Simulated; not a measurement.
# CuSi64 defect cell: relaxing the atoms and nudged elastic band

The task, for CuSi64 defect cell: 3 runs in a chain (relaxing the atoms and nudged elastic band).

Computed with an electronic-structure code (DFT r2SCAN, scalar-relativistic, plane waves, PAW, unless a step's input says otherwise).

**1. The starting structure**

It takes space group P-43m (No. 215, cubic). Conventional cell: a = 10.862 Å, b = 10.862 Å, c = 10.862 Å, α = 90.00°, β = 90.00°, γ = 90.00°. Si (site symmetry 3m) has 4 Si at 2.35 Å as nearest neighbours. Si (site symmetry 2mm) is surrounded by 4 Si at 2.35 Å and 1 Cu at 2.72 Å. Si (site symmetry 2) is surrounded by 4 Si at 2.35 Å. Si (site symmetry 2mm) has 4 Si at 2.35 Å as nearest neighbours. Around Si (site symmetry 3m) lie 4 Si at 2.35 Å and 1 Cu at 2.35 Å. Si (site symmetry m) has 4 Si at 2.35 Å as nearest neighbours. Only part of the 10 independent sites is listed.

The input asks for a charge of +1 e on the cell.

Coordinates:

```cif
data_structure
_symmetry_space_group_name_H-M 'P-43m'
_symmetry_Int_Tables_number 215
_cell_length_a 10.8620
_cell_length_b 10.8620
_cell_length_c 10.8620
_cell_angle_alpha 90.000
_cell_angle_beta 90.000
_cell_angle_gamma 90.000
_cell_volume 1281.53
loop_
_atom_site_label
_atom_site_type_symbol
_atom_site_symmetry_multiplicity
_atom_site_Wyckoff_symbol
_atom_site_fract_x
_atom_site_fract_y
_atom_site_fract_z
_atom_site_occupancy
Si1 Si 4 e 0.75000 0.75000 0.75000 1
Si2 Si 4 e 0.75000 0.75000 0.25000 1
Si3 Si 6 f 0.75000 0.00000 0.00000 1
Si4 Si 12 h 0.75000 0.00000 0.50000 1
Si5 Si 6 g 0.75000 0.50000 0.50000 1
Si6 Si 4 e 0.87500 0.87500 0.87500 1
Si7 Si 12 i 0.87500 0.87500 0.37500 1
Si8 Si 12 i 0.87500 0.37500 0.37500 1
Si9 Si 4 e 0.37500 0.37500 0.37500 1
Cu1 Cu 1 a 0.00000 0.00000 0.00000 1
```

**2. Relaxing the atoms: CuSi64 defect cell, no spin, charge +1**

input.yaml

```yaml
crystal:
  lattice:
    - [10.862, 0.0, 0.0]
    - [0.0, 10.862, 0.0]
    - [0.0, 0.0, 10.862]
  atoms:
    - { symbol: Si, position: [0.0, 0.0, 0.0] }
    - { symbol: Si, position: [0.0, 0.0, 0.5] }
    - { symbol: Si, position: [0.0, 0.5, 0.0] }
    - { symbol: Si, position: [0.0, 0.5, 0.5] }
    - { symbol: Si, position: [0.5, 0.0, 0.0] }
    - { symbol: Si, position: [0.5, 0.0, 0.5] }
    - { symbol: Si, position: [0.5, 0.5, 0.0] }
    - { symbol: Si, position: [0.5, 0.5, 0.5] }
    - { symbol: Si, position: [0.0, 0.25, 0.25] }
    - { symbol: Si, position: [0.0, 0.25, 0.75] }
    - { symbol: Si, position: [0.0, 0.75, 0.25] }
    - { symbol: Si, position: [0.0, 0.75, 0.75] }
    - { symbol: Si, position: [0.5, 0.25, 0.25] }
    - { symbol: Si, position: [0.5, 0.25, 0.75] }
    - { symbol: Si, position: [0.5, 0.75, 0.25] }
    - { symbol: Si, position: [0.5, 0.75, 0.75] }
    - { symbol: Si, position: [0.25, 0.0, 0.25] }
    - { symbol: Si, position: [0.25, 0.0, 0.75] }
    - { symbol: Si, position: [0.25, 0.5, 0.25] }
    - { symbol: Si, position: [0.25, 0.5, 0.75] }
    - { symbol: Si, position: [0.75, 0.0, 0.25] }
    - { symbol: Si, position: [0.75, 0.0, 0.75] }
    - { symbol: Si, position: [0.75, 0.5, 0.25] }
    - { symbol: Si, position: [0.75, 0.5, 0.75] }
    - { symbol: Si, position: [0.25, 0.25, 0.0] }
    - { symbol: Si, position: [0.25, 0.25, 0.5] }
    - { symbol: Si, position: [0.25, 0.75, 0.0] }
    - { symbol: Si, position: [0.25, 0.75, 0.5] }
    - { symbol: Si, position: [0.75, 0.25, 0.0] }
    - { symbol: Si, position: [0.75, 0.25, 0.5] }
    - { symbol: Si, position: [0.75, 0.75, 0.0] }
    - { symbol: Si, position: [0.75, 0.75, 0.5] }
    - { symbol: Si, position: [0.125, 0.125, 0.125] }
    - { symbol: Si, position: [0.125, 0.125, 0.625] }
    - { symbol: Si, position: [0.125, 0.625, 0.125] }
    - { symbol: Si, position: [0.125, 0.625, 0.625] }
    - { symbol: Si, position: [0.625, 0.125, 0.125] }
    - { symbol: Si, position: [0.625, 0.125, 0.625] }
    - { symbol: Si, position: [0.625, 0.625, 0.125] }
    - { symbol: Si, position: [0.625, 0.625, 0.625] }
    - { symbol: Si, position: [0.125, 0.375, 0.375] }
    - { symbol: Si, position: [0.125, 0.375, 0.875] }
    - { symbol: Si, position: [0.125, 0.875, 0.375] }
    - { symbol: Si, position: [0.125, 0.875, 0.875] }
    - { symbol: Si, position: [0.625, 0.375, 0.375] }
    - { symbol: Si, position: [0.625, 0.375, 0.875] }
    - { symbol: Si, position: [0.625, 0.875, 0.375] }
    - { symbol: Si, position: [0.625, 0.875, 0.875] }
    - { symbol: Si, position: [0.375, 0.125, 0.375] }
    - { symbol: Si, position: [0.375, 0.125, 0.875] }
    - { symbol: Si, position: [0.375, 0.625, 0.375] }
    - { symbol: Si, position: [0.375, 0.625, 0.875] }
    - { symbol: Si, position: [0.875, 0.125, 0.375] }
    - { symbol: Si, position: [0.875, 0.125, 0.875] }
    - { symbol: Si, position: [0.875, 0.625, 0.375] }
    - { symbol: Si, position: [0.875, 0.625, 0.875] }
    - { symbol: Si, position: [0.375, 0.375, 0.125] }
    - { symbol: Si, position: [0.375, 0.375, 0.625] }
    - { symbol: Si, position: [0.375, 0.875, 0.125] }
    - { symbol: Si, position: [0.375, 0.875, 0.625] }
    - { symbol: Si, position: [0.875, 0.375, 0.125] }
    - { symbol: Si, position: [0.875, 0.375, 0.625] }
    - { symbol: Si, position: [0.875, 0.875, 0.125] }
    - { symbol: Si, position: [0.875, 0.875, 0.625] }
    - { symbol: Cu, position: [0.25, 0.25, 0.25] }
total_charge: 1
scf:
  occupations: { method: fixed }
output:
  forces: true
  stress: false
  eigenvalues: true
kpoints:
  mp_grid: { grid: [2, 2, 2], shift: [0.5, 0.5, 0.5] }
hamiltonian:
  xc: r2scan
relax:
  f_tol: 0.01
  max_steps: 60
```

The run is started by

```
$ dft run input.yaml --threads 8 --pin off --max-ram 18432MiB --backend cpu --events-out ev --progress --plain --runs-dir out
```

What it wrote, cut to the lines that bear on the results:

```text
Warning: RAYON_NUM_THREADS=8 ignored (pool sized by the plan → 8); use --threads N
[...]
Pseudopotentials: kind: paw
Pseudopotential: Si, paw, valence charge 4, recommended cutoff 500 eV (meta_gga), Si.paw
Pseudopotential: Cu, paw, valence charge 19, recommended cutoff 500 eV (meta_gga), Cu.paw
Functional definition: r2SCAN
[...]
Crystal: 65 atoms, lattice volume = 1281.532 Å³
Basis set: ecut = 500 eV, 32531 PW (Γ), exchange–correlation on 320×320×320 points (64 copies of the dense FFT grid, shifted against one another)
Bands: 202, of which v1, the nominal top of the filled ones, is band 137 counted from 1 (136 counted from 0)
Symmetry: 24 space group operations
Space group: P-43m (ITA 215), of the structure as read, at distance tolerance 1.1e-4 Å
k-points: 1 of 8 (time reversal used)
[...]
SCF iter   1: F=—  HF=-47536.544315 eV  |F-HF|=—  |Δ(HF+E_count)|=         —  Δρ=1.54e-2  dr2=2.64e0  dr2_τ=3.98e-1  ethr=1.77e-3  ⟨swp⟩=5.0  Hψ=754  notcnv=0  defer=62
[...]
relax step   1: F+E_penalty+E_count = -47536.55971296 eV  Δ(F+E_penalty+E_count) = +0.000e0 eV  max|allowed force component| = 5.434e-1 eV/Å  Δτ_max = 0.0000 Å  (7 SCF iters, dr2 threshold 2.50e-6 eV, accepted)
[...]
relax step   3: F+E_penalty+E_count = -47536.73285031 eV  Δ(F+E_penalty+E_count) = -1.226e-2 eV  max|allowed force component| = 1.839e-2 eV/Å  Δτ_max = 0.0194 Å  (6 SCF iters, dr2 threshold 1.81e-6 eV, accepted)
[...]
    - { symbol: Si, position: [0.6257296013869292, 0.8742703986130709, 0.3744809665883105] }
    - { symbol: Si, position: [0.6252091245956615, 0.8747908754043389, 0.8747908754043389] }
    - { symbol: Si, position: [0.3786335762765771, 0.12136642372342288, 0.3786335762765771] }
    - { symbol: Si, position: [0.37573293630670673, 0.12426706369329334, 0.8749456564467313] }
    - { symbol: Si, position: [0.37573293630670673, 0.6250543435532689, 0.37573293630670673] }
    - { symbol: Si, position: [0.3744809665883105, 0.6257296013869292, 0.8742703986130709] }
    - { symbol: Si, position: [0.8749456564467313, 0.12426706369329334, 0.37573293630670673] }
    - { symbol: Si, position: [0.8742703986130709, 0.12551903341168952, 0.8742703986130709] }
    - { symbol: Si, position: [0.8742703986130709, 0.6257296013869292, 0.3744809665883105] }
    - { symbol: Si, position: [0.8747908754043389, 0.6252091245956615, 0.8747908754043389] }
    - { symbol: Si, position: [0.3786335762765771, 0.3786335762765771, 0.12136642372342288] }
    - { symbol: Si, position: [0.37573293630670673, 0.37573293630670673, 0.6250543435532689] }
    - { symbol: Si, position: [0.37573293630670673, 0.8749456564467313, 0.12426706369329334] }
    - { symbol: Si, position: [0.3744809665883105, 0.8742703986130709, 0.6257296013869292] }
    - { symbol: Si, position: [0.8749456564467313, 0.37573293630670673, 0.12426706369329334] }
    - { symbol: Si, position: [0.8742703986130709, 0.3744809665883105, 0.6257296013869292] }
    - { symbol: Si, position: [0.8742703986130709, 0.8742703986130709, 0.12551903341168952] }
    - { symbol: Si, position: [0.8747908754043389, 0.8747908754043389, 0.6252091245956615] }
    - { symbol: Cu, position: [0.25, 0.25, 0.25] }
```


The steps of the relaxation:

| step | energy from step 1 (eV/cell) | largest force component (eV/Å) |
| --- | --- | --- |
| 1 | 0.0000 | 0.5434 |
| 2 | -0.1609 | 0.1703 |
| 3 | -0.1731 | 0.0184 |
| 4 | -0.1733 | 0.0051 |

Step 1 is the start.

**3. Relaxing the atoms**

input.yaml, as its differences from that of step 2:

```diff
@@ -70,3 +70,3 @@
     - { symbol: Si, position: [0.875, 0.875, 0.625] }
-    - { symbol: Cu, position: [0.25, 0.25, 0.25] }
+    - { symbol: Cu, position: [0.3125, 0.3125, 0.3125] }
 total_charge: 1
```

The run is started by

```
$ dft run input.yaml --threads 8 --pin off --max-ram 18432MiB --backend cpu --events-out ev --progress --plain --runs-dir out
```

What it wrote, cut to the lines that bear on the results:

```text
Warning: RAYON_NUM_THREADS=8 ignored (pool sized by the plan → 8); use --threads N
[...]
[... 4 set-up lines as earlier in the session ...]
[...]
Crystal: 65 atoms, lattice volume = 1281.532 Å³
Basis set: ecut = 500 eV, 32531 PW (Γ), exchange–correlation on 320×320×320 points (64 copies of the dense FFT grid, shifted against one another)
Bands: 202, of which v1, the nominal top of the filled ones, is band 137 counted from 1 (136 counted from 0)
Symmetry: 12 space group operations
Space group: R-3m (ITA 166), of the structure as read, at distance tolerance 1.1e-4 Å
k-points: 2 of 8
[...]
    - { symbol: Si, position: [0.8757291956549721, 0.12475410109901508, 0.8757291956549721] }
    - { symbol: Si, position: [0.8750700418564921, 0.6256392112068625, 0.37533613708242464] }
    - { symbol: Si, position: [0.8740492836609631, 0.625215400823858, 0.8740492836609631] }
    - { symbol: Si, position: [0.377864123266795, 0.377864123266795, 0.11702029770624868] }
    - { symbol: Si, position: [0.3750708577610316, 0.3750708577610316, 0.6267500117235564] }
    - { symbol: Si, position: [0.3745764334499737, 0.8739039014995159, 0.12469173334925197] }
    - { symbol: Si, position: [0.37533613708242464, 0.8750700418564921, 0.6256392112068625] }
    - { symbol: Si, position: [0.8739039014995159, 0.3745764334499737, 0.12469173334925197] }
    - { symbol: Si, position: [0.8750700418564921, 0.37533613708242464, 0.6256392112068625] }
    - { symbol: Si, position: [0.8757291956549721, 0.8757291956549721, 0.12475410109901508] }
    - { symbol: Si, position: [0.8740492836609631, 0.8740492836609631, 0.625215400823858] }
    - { symbol: Cu, position: [0.31250000000000006, 0.31250000000000006, 0.31250000000000006] }
```


Relaxation path:

| step | E - E(step 1) (eV/cell) | largest force component (eV/Å) |
| --- | --- | --- |
| 1 | 0.0000 | 1.6344 |
| 2 | -0.4325 | 0.6407 |
| 3 | -0.5118 | 0.0518 |
| 4 | -0.5026 | 0.0714 |
| 5 | -0.5130 | 0.0008 |

Step 1 is the start. Step 4 was tried and not accepted.

**4. Nudged elastic band**

It takes the final geometry of step 2.

input.yaml

```yaml
crystal:
  lattice:
    - [10.862, 0.0, 0.0]
    - [0.0, 10.862, 0.0]
    - [0.0, 0.0, 10.862]
  atoms:
    - { symbol: Si, position: [-0.0030764227, -0.0030764227, -0.0030764227] }
    - { symbol: Si, position: [-0.0004368802, -0.0004368802, 0.5004368802] }
    - { symbol: Si, position: [-0.0004368802, 0.5004368802, -0.0004368802] }
    - { symbol: Si, position: [-0.0030764227, 0.5030764227, 0.5030764227] }
    - { symbol: Si, position: [0.5004368802, -0.0004368802, -0.0004368802] }
    - { symbol: Si, position: [0.5030764227, -0.0030764227, 0.5030764227] }
    - { symbol: Si, position: [0.5030764227, 0.5030764227, -0.0030764227] }
    - { symbol: Si, position: [0.5004368802, 0.5004368802, 0.5004368802] }
    - { symbol: Si, position: [-0.0016424481, 0.25, 0.25] }
    - { symbol: Si, position: [0.0002358147, 0.25, 0.75] }
    - { symbol: Si, position: [0.0002358147, 0.75, 0.25] }
    - { symbol: Si, position: [-0.000303962, 0.75, 0.75] }
    - { symbol: Si, position: [0.5016424481, 0.25, 0.25] }
    - { symbol: Si, position: [0.4997641853, 0.25, 0.75] }
    - { symbol: Si, position: [0.4997641853, 0.75, 0.25] }
    - { symbol: Si, position: [0.500303962, 0.75, 0.75] }
    - { symbol: Si, position: [0.25, -0.0016424481, 0.25] }
    - { symbol: Si, position: [0.25, 0.0002358147, 0.75] }
    - { symbol: Si, position: [0.25, 0.5016424481, 0.25] }
    - { symbol: Si, position: [0.25, 0.4997641853, 0.75] }
    - { symbol: Si, position: [0.75, 0.0002358147, 0.25] }
    - { symbol: Si, position: [0.75, -0.000303962, 0.75] }
    - { symbol: Si, position: [0.75, 0.4997641853, 0.25] }
    - { symbol: Si, position: [0.75, 0.500303962, 0.75] }
    - { symbol: Si, position: [0.25, 0.25, -0.0016424481] }
    - { symbol: Si, position: [0.25, 0.25, 0.5016424481] }
    - { symbol: Si, position: [0.25, 0.75, 0.0002358147] }
    - { symbol: Si, position: [0.25, 0.75, 0.4997641853] }
    - { symbol: Si, position: [0.75, 0.25, 0.0002358147] }
    - { symbol: Si, position: [0.75, 0.25, 0.4997641853] }
    - { symbol: Si, position: [0.75, 0.75, -0.000303962] }
    - { symbol: Si, position: [0.75, 0.75, 0.500303962] }
    - { symbol: Si, position: [0.1213664237, 0.1213664237, 0.1213664237] }
    - { symbol: Si, position: [0.1242670637, 0.1242670637, 0.6250543436] }
    - { symbol: Si, position: [0.1242670637, 0.6250543436, 0.1242670637] }
    - { symbol: Si, position: [0.1255190334, 0.6257296014, 0.6257296014] }
    - { symbol: Si, position: [0.6250543436, 0.1242670637, 0.1242670637] }
    - { symbol: Si, position: [0.6257296014, 0.1255190334, 0.6257296014] }
    - { symbol: Si, position: [0.6257296014, 0.6257296014, 0.1255190334] }
    - { symbol: Si, position: [0.6252091246, 0.6252091246, 0.6252091246] }
    - { symbol: Si, position: [0.1213664237, 0.3786335763, 0.3786335763] }
    - { symbol: Si, position: [0.1242670637, 0.3757329363, 0.8749456564] }
    - { symbol: Si, position: [0.1242670637, 0.8749456564, 0.3757329363] }
    - { symbol: Si, position: [0.1255190334, 0.8742703986, 0.8742703986] }
    - { symbol: Si, position: [0.6250543436, 0.3757329363, 0.3757329363] }
    - { symbol: Si, position: [0.6257296014, 0.3744809666, 0.8742703986] }
    - { symbol: Si, position: [0.6257296014, 0.8742703986, 0.3744809666] }
    - { symbol: Si, position: [0.6252091246, 0.8747908754, 0.8747908754] }
    - { symbol: Si, position: [0.3786335763, 0.1213664237, 0.3786335763] }
    - { symbol: Si, position: [0.3757329363, 0.1242670637, 0.8749456564] }
    - { symbol: Si, position: [0.3757329363, 0.6250543436, 0.3757329363] }
    - { symbol: Si, position: [0.3744809666, 0.6257296014, 0.8742703986] }
    - { symbol: Si, position: [0.8749456564, 0.1242670637, 0.3757329363] }
    - { symbol: Si, position: [0.8742703986, 0.1255190334, 0.8742703986] }
    - { symbol: Si, position: [0.8742703986, 0.6257296014, 0.3744809666] }
    - { symbol: Si, position: [0.8747908754, 0.6252091246, 0.8747908754] }
    - { symbol: Si, position: [0.3786335763, 0.3786335763, 0.1213664237] }
    - { symbol: Si, position: [0.3757329363, 0.3757329363, 0.6250543436] }
    - { symbol: Si, position: [0.3757329363, 0.8749456564, 0.1242670637] }
    - { symbol: Si, position: [0.3744809666, 0.8742703986, 0.6257296014] }
    - { symbol: Si, position: [0.8749456564, 0.3757329363, 0.1242670637] }
    - { symbol: Si, position: [0.8742703986, 0.3744809666, 0.6257296014] }
    - { symbol: Si, position: [0.8742703986, 0.8742703986, 0.1255190334] }
    - { symbol: Si, position: [0.8747908754, 0.8747908754, 0.6252091246] }
    - { symbol: Cu, position: [0.25, 0.25, 0.25] }
total_charge: 1
scf:
  occupations: { method: fixed }
output:
  forces: true
  stress: false
kpoints:
  mp_grid: { grid: [2, 2, 2], shift: [0.5, 0.5, 0.5] }
hamiltonian:
  xc: r2scan
neb:
  images: 3
  f_tol: 0.03
  max_iterations: 60
  final_atoms:
    - { symbol: Si, position: [0.001238737, 0.001238737, 0.001238737] }
    - { symbol: Si, position: [-0.0023678667, -0.0023678667, 0.4981386339] }
    - { symbol: Si, position: [-0.0023678667, 0.4981386339, -0.0023678667] }
    - { symbol: Si, position: [-0.0009939239, 0.5047007597, 0.5047007597] }
    - { symbol: Si, position: [0.4981386339, -0.0023678667, -0.0023678667] }
    - { symbol: Si, position: [0.5047007597, -0.0009939239, 0.5047007597] }
    - { symbol: Si, position: [0.5047007597, 0.5047007597, -0.0009939239] }
    - { symbol: Si, position: [0.4986175037, 0.4986175037, 0.4986175037] }
    - { symbol: Si, position: [-0.0017500117, 0.2499291422, 0.2499291422] }
    - { symbol: Si, position: [-0.0006392112, 0.2496638629, 0.7499299581] }
    - { symbol: Si, position: [-0.0006392112, 0.7499299581, 0.2496638629] }
    - { symbol: Si, position: [-0.0002154008, 0.7509507163, 0.7509507163] }
    - { symbol: Si, position: [0.5079797023, 0.2471358767, 0.2471358767] }
    - { symbol: Si, position: [0.5003082667, 0.2504235666, 0.7510960985] }
    - { symbol: Si, position: [0.5003082667, 0.7510960985, 0.2504235666] }
    - { symbol: Si, position: [0.5002458989, 0.7492708043, 0.7492708043] }
    - { symbol: Si, position: [0.2499291422, -0.0017500117, 0.2499291422] }
    - { symbol: Si, position: [0.2496638629, -0.0006392112, 0.7499299581] }
    - { symbol: Si, position: [0.2471358767, 0.5079797023, 0.2471358767] }
    - { symbol: Si, position: [0.2504235666, 0.5003082667, 0.7510960985] }
    - { symbol: Si, position: [0.7499299581, -0.0006392112, 0.2496638629] }
    - { symbol: Si, position: [0.7509507163, -0.0002154008, 0.7509507163] }
    - { symbol: Si, position: [0.7510960985, 0.5003082667, 0.2504235666] }
    - { symbol: Si, position: [0.7492708043, 0.5002458989, 0.7492708043] }
    - { symbol: Si, position: [0.2499291422, 0.2499291422, -0.0017500117] }
    - { symbol: Si, position: [0.2471358767, 0.2471358767, 0.5079797023] }
    - { symbol: Si, position: [0.2496638629, 0.7499299581, -0.0006392112] }
    - { symbol: Si, position: [0.2504235666, 0.7510960985, 0.5003082667] }
    - { symbol: Si, position: [0.7499299581, 0.2496638629, -0.0006392112] }
    - { symbol: Si, position: [0.7510960985, 0.2504235666, 0.5003082667] }
    - { symbol: Si, position: [0.7509507163, 0.7509507163, -0.0002154008] }
    - { symbol: Si, position: [0.7492708043, 0.7492708043, 0.5002458989] }
    - { symbol: Si, position: [0.1263824963, 0.1263824963, 0.1263824963] }
    - { symbol: Si, position: [0.1202992403, 0.1202992403, 0.6259939239] }
    - { symbol: Si, position: [0.1202992403, 0.6259939239, 0.1202992403] }
    - { symbol: Si, position: [0.1268613661, 0.6273678667, 0.6273678667] }
    - { symbol: Si, position: [0.6259939239, 0.1202992403, 0.1202992403] }
    - { symbol: Si, position: [0.6273678667, 0.1268613661, 0.6273678667] }
    - { symbol: Si, position: [0.6273678667, 0.6273678667, 0.1268613661] }
    - { symbol: Si, position: [0.623761263, 0.623761263, 0.623761263] }
    - { symbol: Si, position: [0.1170202977, 0.3778641233, 0.3778641233] }
    - { symbol: Si, position: [0.1246917333, 0.3745764334, 0.8739039015] }
    - { symbol: Si, position: [0.1246917333, 0.8739039015, 0.3745764334] }
    - { symbol: Si, position: [0.1247541011, 0.8757291957, 0.8757291957] }
    - { symbol: Si, position: [0.6267500117, 0.3750708578, 0.3750708578] }
    - { symbol: Si, position: [0.6256392112, 0.3753361371, 0.8750700419] }
    - { symbol: Si, position: [0.6256392112, 0.8750700419, 0.3753361371] }
    - { symbol: Si, position: [0.6252154008, 0.8740492837, 0.8740492837] }
    - { symbol: Si, position: [0.3778641233, 0.1170202977, 0.3778641233] }
    - { symbol: Si, position: [0.3745764334, 0.1246917333, 0.8739039015] }
    - { symbol: Si, position: [0.3750708578, 0.6267500117, 0.3750708578] }
    - { symbol: Si, position: [0.3753361371, 0.6256392112, 0.8750700419] }
    - { symbol: Si, position: [0.8739039015, 0.1246917333, 0.3745764334] }
    - { symbol: Si, position: [0.8757291957, 0.1247541011, 0.8757291957] }
    - { symbol: Si, position: [0.8750700419, 0.6256392112, 0.3753361371] }
    - { symbol: Si, position: [0.8740492837, 0.6252154008, 0.8740492837] }
    - { symbol: Si, position: [0.3778641233, 0.3778641233, 0.1170202977] }
    - { symbol: Si, position: [0.3750708578, 0.3750708578, 0.6267500117] }
    - { symbol: Si, position: [0.3745764334, 0.8739039015, 0.1246917333] }
    - { symbol: Si, position: [0.3753361371, 0.8750700419, 0.6256392112] }
    - { symbol: Si, position: [0.8739039015, 0.3745764334, 0.1246917333] }
    - { symbol: Si, position: [0.8750700419, 0.3753361371, 0.6256392112] }
    - { symbol: Si, position: [0.8757291957, 0.8757291957, 0.1247541011] }
    - { symbol: Si, position: [0.8740492837, 0.8740492837, 0.6252154008] }
    - { symbol: Cu, position: [0.3125, 0.3125, 0.3125] }
```

The run is started by

```
$ dft run input.yaml --threads 8 --pin off --max-ram 18432MiB --backend cpu --events-out ev --progress --plain --runs-dir out
```

What it wrote, cut to the lines that bear on the results:

```text
Warning: neb: disabling space-group detection — the band's intermediate images generally break the endpoint symmetry, so no spatial operation reduces the k-mesh or symmetrises the density, except that a semilocal band can use its path's symmetry ahead of convergence; time reversal is [...]
Warning: RAYON_NUM_THREADS=8 ignored (pool sized by the plan → 8); use --threads N
[...]
[... 4 set-up lines as earlier in the session ...]
[...]
parallel-image band execution: 2 concurrent image workers
NEB image 0
Crystal: 65 atoms, lattice volume = 1281.532 Å³
Basis set: ecut = 500 eV, 32531 PW (Γ), exchange–correlation on 320×320×320 points (64 copies of the dense FFT grid, shifted against one another)
Bands: 202, of which v1, the nominal top of the filled ones, is band 137 counted from 1 (136 counted from 0)
Symmetry: 1 space group operations
k-points: 4 of 8 (time reversal used)
[...]
SCF iter   1: F=-47534.530137 eV  HF=-47536.747073 eV  |F-HF|=2.22e0  |Δ(HF+E_count)|=         —  Δρ=1.58e-2  dr2=2.79e0  dr2_τ=3.95e-1  ethr=1.77e-3  ⟨swp⟩=5.0  Hψ=2836  notcnv=0  defer=248
[...]
SCF iter   3: F=-47536.678826 eV  HF=-47536.750570 eV  |F-HF|=7.17e-2  |Δ(HF+E_count)|=   4.54e-1  Δρ=2.97e-3  dr2=1.14e-1  dr2_τ=2.74e-4  ethr=7.53e-4  ⟨swp⟩=2.0  Hψ=1416  notcnv=0  defer=248
```

[end of part 1 of 2]

Wall-clock times with 65 atoms in the input: r2SCAN relaxation (2 runs), 30 to 38 s each; r2SCAN path search, 14 min. They ran on 8 threads of Intel Xeon 6975P-C (Granite Rapids). This isn't a like-for-like benchmark. The hosts were shared with other jobs. The program was a development build.
